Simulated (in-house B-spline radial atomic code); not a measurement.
# Og⁶⁺: binding energies from hole states

How tightly is each shell of Og⁶⁺ bound, and how much do the other electrons relax when one leaves?

Program: in-house B-spline radial atomic code version 1. Level of theory: Dirac-Hartree-Fock, average of configuration, Fermi nucleus, basis-set limit. These are calculated values, not measurements, unless marked.

### Step 1. The system

```
element       : oganesson (Z = 118)
charge        : +6
electrons     : 112
configuration : [Rn] 5f14 6d10 7s2
Hamiltonian   : Dirac-Coulomb
nucleus       : Fermi, rms radius 6.135 fm
```

The outer shells:

[Rn] 5f14 6d10 7s2
```
[Rn] core
5f [↑↓][↑↓][↑↓][↑↓][↑↓][↑↓][↑↓]
6d [↑↓][↑↓][↑↓][↑↓][↑↓]
7s [↑↓]
```

The configuration is taken from the isoelectronic series, and need not be the lowest at this charge.

The run's settings:

```ini
Z = 118
electrons = 112.0
configuration = [Rn] 5f14 6d10 7s2
hamiltonian = dirac
method = hf
spin_polarised = False
nucleus = fermi
rms_radius = 6.1351936736526005
mass_number = 295
atomic_mass = 295.216178
speed_of_light = 137.035999084
```

From the earlier run of the reference: total energy -54799.039055 hartree. Levels, eight at most:

```csv
orbital,occupation,energy (eV),<r> (bohr)
6s1/2,2,-309.53,0.8118
6p1/2,2,-257.34,0.8527
5f5/2,6,-242.69,0.6061
5f7/2,8,-232.63,0.6197
6p3/2,4,-179.42,1.055
6d3/2,4,-111.52,1.226
6d5/2,6,-104.37,1.295
7s1/2,2,-92.678,1.685
```

### Step 2. The 5s hole

Settings: those of step 1 with these lines changed.

```diff
@@ -1,4 +1,4 @@
 Z = 118
-electrons = 112.0
-configuration = [Rn] 5f14 6d10 7s2
+electrons = 111.0
+configuration = 1s2 2s2 2p6 3s2 3p6 3d10 4s2 4p6 4d10 4f14 5s1 5p6 5d10 5f14 6s2 6p6 6d10 7s2
 hamiltonian = dirac
```

The program writes no log. Results of the run, from its result record (rounded, main fields):

```text
{
  "status": "converged",
  "scf [iteration, energy, orbital gradient]": [
    [1, -54728.5501307, 5.16],
    [2, -54754.0888533, 0.445],
    [3, -54756.8552566, 0.161],
    [4, -54757.0908559, 0.0716],
    [5, -54757.1223197, 0.0127],
    [6, -54757.1246391, 0.00454],
    [7, -54757.1248069, 0.000548],
    [8, -54757.1248103, 6.76e-05],
    [9, -54757.1248104, 2.01e-06],
    [10, -54757.1248104, 1.94e-07]
  ],
  "energy [hartree]": {"total": -54757.1248104, "kinetic": 83538.2257925, "nuclear": -156212.991672, "coulomb": 18660.079779, "exact_exchange": -742.438709486},
  "breit [hartree]": {"gaunt": 109.7321, "retardation": -10.84142, "frequency_dependence": -3.196522},
  "qed [hartree]": {"uehling": -46.77224, "wichmann_kroll": 3.021451},
  "recoil [hartree]": 0.04425081,
  "orbitals [hartree, bohr; first row names the columns]": [
    ["name", "occ", "eps", "<r>"],
    ["1s1/2", 2.0, -8189.6271, 0.0088237],
    ["2s1/2", 2.0, -1722.9432, 0.03612],
    ["2p1/2", 2.0, -1685.9479, 0.027432],
    ["2p3/2", 4.0, -1142.7121, 0.041966],
    ["3s1/2", 2.0, -475.22081, 0.096763],
    ["3p1/2", 2.0, -455.80224, 0.088788],
    ["3p3/2", 4.0, -322.38514, 0.11463],
    ["3d3/2", 4.0, -290.7222, 0.09751],
    ["3d5/2", 6.0, -269.7412, 0.10429],
    ["4s1/2", 2.0, -144.89667, 0.20808],
    ["4p1/2", 2.0, -134.99899, 0.20274],
    ["4p3/2", 4.0, -95.952796, 0.24822],
    ["4d3/2", 4.0, -80.224508, 0.23923],
    ["4d5/2", 6.0, -74.296951, 0.25091],
    ["4f5/2", 6.0, -53.762911, 0.22981],
    ["4f7/2", 8.0, -52.00984, 0.23519],
    ["5s1/2", 1.0, -43.717294, 0.41026],
    ["5p1/2", 2.0, -38.760257, 0.41298],
    ["5p3/2", 4.0, -27.180494, 0.49815],
    ["5d3/2", 4.0, -20.250522, 0.51914],
    ["5d5/2", 6.0, -18.636901, 0.54266],
    ["5f5/2", 6.0, -10.042015, 0.59702],
    ["5f7/2", 8.0, -9.6597897, 0.61009],
    ["6s1/2", 2.0, -12.293159, 0.80282],
    ["6p1/2", 2.0, -10.370815, 0.84179],
    ["6p3/2", 4.0, -7.3926657, 1.0362],
    ["6d3/2", 4.0, -4.8274322, 1.1892],
    ["6d5/2", 6.0, -4.5410925, 1.253],
    ["7s1/2", 2.0, -3.9846748, 1.6303]
  ],
  "sum_r [bohr^k]": {"-1": 1325.409, "1": 49.68909, "2": 43.64974},
  "energy_minus_base [hartree]": 41.9142446
}
```

Wall time 1.4 s (1 thread, shared host).

energy_minus_base is the energy less that of the reference run.

### Step 3. The 5p1/2 hole

In configurations, a minus sign after the shell means j = l − 1/2 and a plus sign j = l + 1/2; the count of electrons follows.

The run's settings:

```ini
Z = 118
electrons = 111.0
configuration = 1s2 2s2 2p6 3s2 3p6 3d10 4s2 4p6 4d10 4f14 5s2 5p-1 5p+4 5d10 5f14 6s2 6p6 6d10 7s2
hamiltonian = dirac
method = hf
spin_polarised = False
nucleus = fermi
rms_radius = 6.1351936736526005
mass_number = 295
atomic_mass = 295.216178
speed_of_light = 137.035999084
```

Result record:

```text
{
  "status": "converged",
  "scf [iteration, energy, orbital gradient]": [
    [1, -54733.279913, 5.24],
    [2, -54758.786211, 0.524],
    [3, -54761.5572338, 0.161],
    [4, -54761.7928094, 0.0715],
    [5, -54761.8241849, 0.0126],
    [6, -54761.8265075, 0.00428],
    [7, -54761.8266762, 0.000538],
    [8, -54761.8266797, 6.05e-05],
    [9, -54761.8266797, 1.91e-06],
    [10, -54761.8266797, 1.9e-07]
  ],
  "energy [hartree]": {"total": -54761.8266797, "kinetic": 83543.7428877, "nuclear": -156222.891087, "coulomb": 18660.0723719, "exact_exchange": -742.750851901},
  "breit [hartree]": {"gaunt": 109.6677, "retardation": -10.84094, "frequency_dependence": -3.202721},
  "qed [hartree]": {"uehling": -46.81964, "wichmann_kroll": 3.023584},
  "recoil [hartree]": 0.0444718,
  "orbitals [hartree, bohr; first row names the columns]": [
    ["name", "occ", "eps", "<r>"],
    ["1s1/2", 2.0, -8189.7705, 0.0088236],
    ["2s1/2", 2.0, -1723.0116, 0.036119],
    ["2p1/2", 2.0, -1685.9397, 0.027433],
    ["2p3/2", 4.0, -1142.7431, 0.041965],
    ["3s1/2", 2.0, -475.26186, 0.096749],
    ["3p1/2", 2.0, -455.76394, 0.088798],
    ["3p3/2", 4.0, -322.39289, 0.11463],
    ["3d3/2", 4.0, -290.71336, 0.097507],
    ["3d5/2", 6.0, -269.74437, 0.10428],
    ["4s1/2", 2.0, -144.94851, 0.20789],
    ["4p1/2", 2.0, -134.92951, 0.20294],
    ["4p3/2", 4.0, -95.967239, 0.24829],
    ["4d3/2", 4.0, -80.192354, 0.23915],
    ["4d5/2", 6.0, -74.300395, 0.25096],
    ["4f5/2", 6.0, -53.741582, 0.22977],
    ["4f7/2", 8.0, -52.00581, 0.23522],
    ["5s1/2", 2.0, -43.465088, 0.40891],
    ["5p1/2", 1.0, -38.998211, 0.41431],
    ["5p3/2", 4.0, -27.272793, 0.49755],
    ["5d3/2", 4.0, -20.151577, 0.52003],
    ["5d5/2", 6.0, -18.663025, 0.54233],
    ["5f5/2", 6.0, -10.009985, 0.59785],
    ["5f7/2", 8.0, -9.6689865, 0.6098],
    ["6s1/2", 2.0, -12.31408, 0.80334],
    ["6p1/2", 2.0, -10.346483, 0.84155],
    ["6p3/2", 4.0, -7.4007152, 1.0357],
    ["6d3/2", 4.0, -4.8190402, 1.1904],
    ["6d5/2", 6.0, -4.5433825, 1.2526],
    ["7s1/2", 2.0, -3.988622, 1.6292]
  ],
  "sum_r [bohr^k]": {"-1": 1325.495, "1": 49.68515, "2": 43.64029},
  "energy_minus_base [hartree]": 37.2123753
}
```

Run time: 1.4 s. Hardware: 1 thread, shared host.

### Step 4. The 5p3/2 hole

The run's settings:

```ini
Z = 118
electrons = 111.0
configuration = 1s2 2s2 2p6 3s2 3p6 3d10 4s2 4p6 4d10 4f14 5s2 5p-2 5p+3 5d10 5f14 6s2 6p6 6d10 7s2
hamiltonian = dirac
method = hf
spin_polarised = False
nucleus = fermi
rms_radius = 6.1351936736526005
mass_number = 295
atomic_mass = 295.216178
speed_of_light = 137.035999084
```

Result record:

```text
{
  "status": "converged",
  "scf [iteration, energy, orbital gradient]": [
    [1, -54744.8830257, 5.16],
    [2, -54770.3876707, 0.477],
    [3, -54772.9943076, 0.162],
    [4, -54773.2258567, 0.0722],
    [5, -54773.2573601, 0.0129],
    [6, -54773.2596569, 0.00352],
    [7, -54773.2598055, 0.000614],
    [8, -54773.2598098, 5.43e-05],
    [9, -54773.2598098, 2.15e-06],
    [10, -54773.2598098, 1.94e-07]
  ],
  "energy [hartree]": {"total": -54773.2598098, "kinetic": 83600.7326859, "nuclear": -156307.869912, "coulomb": 18677.0789637, "exact_exchange": -743.201547494},
  "breit [hartree]": {"gaunt": 109.7827, "retardation": -10.84282, "frequency_dependence": -3.179301},
  "qed [hartree]": {"uehling": -46.84817, "wichmann_kroll": 3.025734},
  "recoil [hartree]": 0.04426481,
  "orbitals [hartree, bohr; first row names the columns]": [
    ["name", "occ", "eps", "<r>"],
    ["1s1/2", 2.0, -8189.2566, 0.0088238],
    ["2s1/2", 2.0, -1722.6859, 0.03612],
    ["2p1/2", 2.0, -1685.6535, 0.027433],
    ["2p3/2", 4.0, -1142.4255, 0.041967],
    ["3s1/2", 2.0, -474.99352, 0.096757],
    ["3p1/2", 2.0, -455.54782, 0.08879],
    ["3p3/2", 4.0, -322.12438, 0.11464],
    ["3d3/2", 4.0, -290.4688, 0.097514],
    ["3d5/2", 6.0, -269.48486, 0.10429],
    ["4s1/2", 2.0, -144.71566, 0.20796],
    ["4p1/2", 2.0, -134.78234, 0.20277],
    ["4p3/2", 4.0, -95.738257, 0.24868],
    ["4d3/2", 4.0, -80.018525, 0.23938],
    ["4d5/2", 6.0, -74.088998, 0.25108],
    ["4f5/2", 6.0, -53.548107, 0.22997],
    ["4f7/2", 8.0, -51.792482, 0.23535],
    ["5s1/2", 2.0, -43.406234, 0.4088],
    ["5p1/2", 2.0, -38.791901, 0.41312],
    ["5p3/2", 3.0, -27.217237, 0.50002],
    ["5d3/2", 4.0, -20.194368, 0.51978],
    ["5d5/2", 6.0, -18.513365, 0.54377],
    ["5f5/2", 6.0, -9.9954744, 0.59871],
    ["5f7/2", 8.0, -9.5919539, 0.61227],
    ["6s1/2", 2.0, -12.289185, 0.80475],
    ["6p1/2", 2.0, -10.360755, 0.84282],
    ["6p3/2", 4.0, -7.3849851, 1.0355],
    ["6d3/2", 4.0, -4.8253504, 1.19],
    ["6d5/2", 6.0, -4.5354012, 1.2544],
    ["7s1/2", 2.0, -3.9853502, 1.6304]
  ],
  "sum_r [bohr^k]": {"-1": 1326.216, "1": 49.66145, "2": 43.66147},
  "energy_minus_base [hartree]": 25.7792452
}
```

It took 1.4 s on 1 thread, shared host.

### Step 5. The 5d3/2 hole

The run's settings:

```ini
Z = 118
electrons = 111.0
configuration = 1s2 2s2 2p6 3s2 3p6 3d10 4s2 4p6 4d10 4f14 5s2 5p6 5d-3 5d+6 5f14 6s2 6p6 6d10 7s2
hamiltonian = dirac
method = hf
spin_polarised = False
nucleus = fermi
rms_radius = 6.1351936736526005
mass_number = 295
atomic_mass = 295.216178
speed_of_light = 137.035999084
```

Result record:

```text
{
  "status": "converged",
  "scf [iteration, energy, orbital gradient]": [
    [1, -54751.9354202, 5.17],
    [2, -54777.4112481, 0.462],
    [3, -54779.9784605, 0.167],
    [4, -54780.2090688, 0.0733],
    [5, -54780.2405, 0.0128],
    [6, -54780.2427965, 0.00329],
    [7, -54780.2429428, 0.000593],
    [8, -54780.2429471, 5.4e-05],
    [9, -54780.2429472, 2.07e-06],
    [10, -54780.2429472, 1.96e-07]
  ],
  "energy [hartree]": {"total": -54780.2429472, "kinetic": 83608.6275707, "nuclear": -156325.186738, "coulomb": 18680.1179563, "exact_exchange": -743.801736047},
  "breit [hartree]": {"gaunt": 109.8151, "retardation": -10.85224, "frequency_dependence": -3.193915},
  "qed [hartree]": {"uehling": -46.84786, "wichmann_kroll": 3.025763},
  "recoil [hartree]": 0.04429599,
  "orbitals [hartree, bohr; first row names the columns]": [
    ["name", "occ", "eps", "<r>"],
    ["1s1/2", 2.0, -8189.1332, 0.0088238],
    ["2s1/2", 2.0, -1722.6438, 0.03612],
    ["2p1/2", 2.0, -1685.5699, 0.027433],
    ["2p3/2", 4.0, -1142.4058, 0.041967],
    ["3s1/2", 2.0, -474.97313, 0.096754],
    ["3p1/2", 2.0, -455.50896, 0.08879],
    ["3p3/2", 4.0, -322.11004, 0.11463],
    ["3d3/2", 4.0, -290.41807, 0.097521],
    ["3d5/2", 6.0, -269.46379, 0.10429],
    ["4s1/2", 2.0, -144.69902, 0.20793],
    ["4p1/2", 2.0, -134.72371, 0.2028],
    ["4p3/2", 4.0, -95.735822, 0.24843],
    ["4d3/2", 4.0, -79.945059, 0.23966],
    ["4d5/2", 6.0, -74.066304, 0.2511],
    ["4f5/2", 6.0, -53.498016, 0.22995],
    ["4f7/2", 8.0, -51.762406, 0.23538],
    ["5s1/2", 2.0, -43.472642, 0.4091],
    ["5p1/2", 2.0, -38.671006, 0.41295],
    ["5p3/2", 4.0, -27.19272, 0.49812],
    ["5d3/2", 3.0, -20.177909, 0.52261],
    ["5d5/2", 6.0, -18.589877, 0.54343],
    ["5f5/2", 6.0, -9.8948958, 0.6003],
    ["5f7/2", 8.0, -9.6125344, 0.61204],
    ["6s1/2", 2.0, -12.293705, 0.80453],
    ["6p1/2", 2.0, -10.336639, 0.84394],
    ["6p3/2", 4.0, -7.3939589, 1.0368],
    ["6d3/2", 4.0, -4.8134602, 1.1897],
    ["6d5/2", 6.0, -4.5388047, 1.254],
    ["7s1/2", 2.0, -3.985935, 1.6303]
  ],
  "sum_r [bohr^k]": {"-1": 1326.363, "1": 49.65212, "2": 43.65557},
  "energy_minus_base [hartree]": 18.7961078
}
```

Run time: 1.3 s. Hardware: 1 thread, shared host.

### Step 6. The 5d5/2 hole

The run's settings:

```ini
Z = 118
electrons = 111.0
configuration = 1s2 2s2 2p6 3s2 3p6 3d10 4s2 4p6 4d10 4f14 5s2 5p6 5d-4 5d+5 5f14 6s2 6p6 6d10 7s2
hamiltonian = dirac
method = hf
spin_polarised = False
nucleus = fermi
rms_radius = 6.1351936736526005
mass_number = 295
atomic_mass = 295.216178
speed_of_light = 137.035999084
```

Result record:

```text
{
  "status": "converged",
  "scf [iteration, energy, orbital gradient]": [
    [1, -54753.5791582, 5.17],
    [2, -54779.0292037, 0.439],
    [3, -54781.5525086, 0.167],
    [4, -54781.7811338, 0.0738],
    [5, -54781.8124759, 0.013],
    [6, -54781.8147508, 0.00334],
    [7, -54781.8148921, 0.000611],
    [8, -54781.8148967, 5.34e-05],
    [9, -54781.8148968, 1.97e-06],
    [10, -54781.8148968, 1.98e-07]
  ],
  "energy [hartree]": {"total": -54781.8148968, "kinetic": 83613.4224651, "nuclear": -156335.113157, "coulomb": 18683.7964485, "exact_exchange": -743.920653888},
  "breit [hartree]": {"gaunt": 109.8342, "retardation": -10.85234, "frequency_dependence": -3.192684},
  "qed [hartree]": {"uehling": -46.84748, "wichmann_kroll": 3.02574},
  "recoil [hartree]": 0.044288,
  "orbitals [hartree, bohr; first row names the columns]": [
    ["name", "occ", "eps", "<r>"],
    ["1s1/2", 2.0, -8189.0467, 0.0088238],
    ["2s1/2", 2.0, -1722.5696, 0.03612],
    ["2p1/2", 2.0, -1685.5084, 0.027434],
    ["2p3/2", 4.0, -1142.3209, 0.041967],
    ["3s1/2", 2.0, -474.92014, 0.096755],
    ["3p1/2", 2.0, -455.46366, 0.088791],
    ["3p3/2", 4.0, -322.05533, 0.11463],
    ["3d3/2", 4.0, -290.39132, 0.097513],
    ["3d5/2", 6.0, -269.3971, 0.1043],
    ["4s1/2", 2.0, -144.6534, 0.20794],
    ["4p1/2", 2.0, -134.70591, 0.20278],
    ["4p3/2", 4.0, -95.686229, 0.24845],
    ["4d3/2", 4.0, -79.943088, 0.2394],
    ["4d5/2", 6.0, -73.998807, 0.25139],
    ["4f5/2", 6.0, -53.470141, 0.22999],
    ["4f7/2", 8.0, -51.710223, 0.23539],
    ["5s1/2", 2.0, -43.449688, 0.40916],
    ["5p1/2", 2.0, -38.770045, 0.41338],
    ["5p3/2", 4.0, -27.102979, 0.49824],
    ["5d3/2", 4.0, -20.180345, 0.52008],
    ["5d5/2", 5.0, -18.558979, 0.54657],
    ["5f5/2", 6.0, -9.9724511, 0.59947],
    ["5f7/2", 8.0, -9.5315101, 0.61343],
    ["6s1/2", 2.0, -12.285994, 0.80486],
    ["6p1/2", 2.0, -10.354259, 0.84324],
    ["6p3/2", 4.0, -7.3869325, 1.0376],
    ["6d3/2", 4.0, -4.8237808, 1.1906],
    ["6d5/2", 6.0, -4.5315682, 1.253],
    ["7s1/2", 2.0, -3.9852814, 1.6306]
  ],
  "sum_r [bohr^k]": {"-1": 1326.447, "1": 49.64579, "2": 43.66141},
  "energy_minus_base [hartree]": 17.2241582
}
```

Wall time 1.4 s (1 thread, shared host).

### Step 7. The 5f5/2 hole

The run's settings:

```ini
Z = 118
electrons = 111.0
configuration = 1s2 2s2 2p6 3s2 3p6 3d10 4s2 4p6 4d10 4f14 5s2 5p6 5d10 5f-5 5f+8 6s2 6p6 6d10 7s2
hamiltonian = dirac
method = hf
spin_polarised = False
nucleus = fermi
rms_radius = 6.1351936736526005
mass_number = 295
atomic_mass = 295.216178
speed_of_light = 137.035999084
```

Result record:

```text
{
  "status": "converged",
  "scf [iteration, energy, orbital gradient]": [
    [1, -54762.3842992, 5.17],
    [2, -54787.7229136, 0.412],
    [3, -54790.0905683, 0.162],
    [4, -54790.3144245, 0.0713],
    [5, -54790.3456426, 0.013],
    [6, -54790.3478826, 0.0029],
    [7, -54790.3480106, 0.000654],
    [8, -54790.3480161, 5.43e-05],
    [9, -54790.3480161, 1.81e-06],
    [10, -54790.3480161, 1.69e-07]
  ],
  "energy [hartree]": {"total": -54790.3480161, "kinetic": 83621.536532, "nuclear": -156358.960263, "coulomb": 18691.9705, "exact_exchange": -744.894785258},
  "breit [hartree]": {"gaunt": 109.8587, "retardation": -10.85817, "frequency_dependence": -3.193769},
  "qed [hartree]": {"uehling": -46.84655, "wichmann_kroll": 3.025681},
  "recoil [hartree]": 0.04427618,
  "orbitals [hartree, bohr; first row names the columns]": [
    ["name", "occ", "eps", "<r>"],
    ["1s1/2", 2.0, -8188.8383, 0.0088238],
    ["2s1/2", 2.0, -1722.3839, 0.036121],
    ["2p1/2", 2.0, -1685.3068, 0.027434],
    ["2p3/2", 4.0, -1142.1526, 0.041969],
    ["3s1/2", 2.0, -474.81478, 0.096759],
    ["3p1/2", 2.0, -455.34055, 0.088795],
    ["3p3/2", 4.0, -321.96291, 0.11464],
    ["3d3/2", 4.0, -290.25869, 0.097518],
    ["3d5/2", 6.0, -269.31005, 0.1043],
    ["4s1/2", 2.0, -144.5756, 0.20794],
    ["4p1/2", 2.0, -134.61487, 0.20279],
    ["4p3/2", 4.0, -95.611179, 0.24846],
    ["4d3/2", 4.0, -79.850263, 0.2394],
    ["4d5/2", 6.0, -73.939992, 0.25114],
    ["4f5/2", 6.0, -53.36387, 0.23029],
    ["4f7/2", 8.0, -51.641946, 0.23541],
    ["5s1/2", 2.0, -43.413443, 0.40939],
    ["5p1/2", 2.0, -38.677949, 0.41343],
    ["5p3/2", 4.0, -27.144587, 0.49851],
    ["5d3/2", 4.0, -20.04734, 0.5204],
    ["5d5/2", 6.0, -18.53297, 0.54408],
    ["5f5/2", 5.0, -9.9154219, 0.60026],
    ["5f7/2", 8.0, -9.5635075, 0.61346],
    ["6s1/2", 2.0, -12.273359, 0.80528],
    ["6p1/2", 2.0, -10.321982, 0.8445],
    ["6p3/2", 4.0, -7.3832804, 1.0381],
    ["6d3/2", 4.0, -4.8098732, 1.1932],
    ["6d5/2", 6.0, -4.5329214, 1.2557],
    ["7s1/2", 2.0, -3.9833818, 1.6314]
  ],
  "sum_r [bohr^k]": {"-1": 1326.649, "1": 49.61906, "2": 43.63725},
  "energy_minus_base [hartree]": 8.69103884
}
```

It took 1.4 s on 1 thread, shared host.

[end of part 1 of 2]
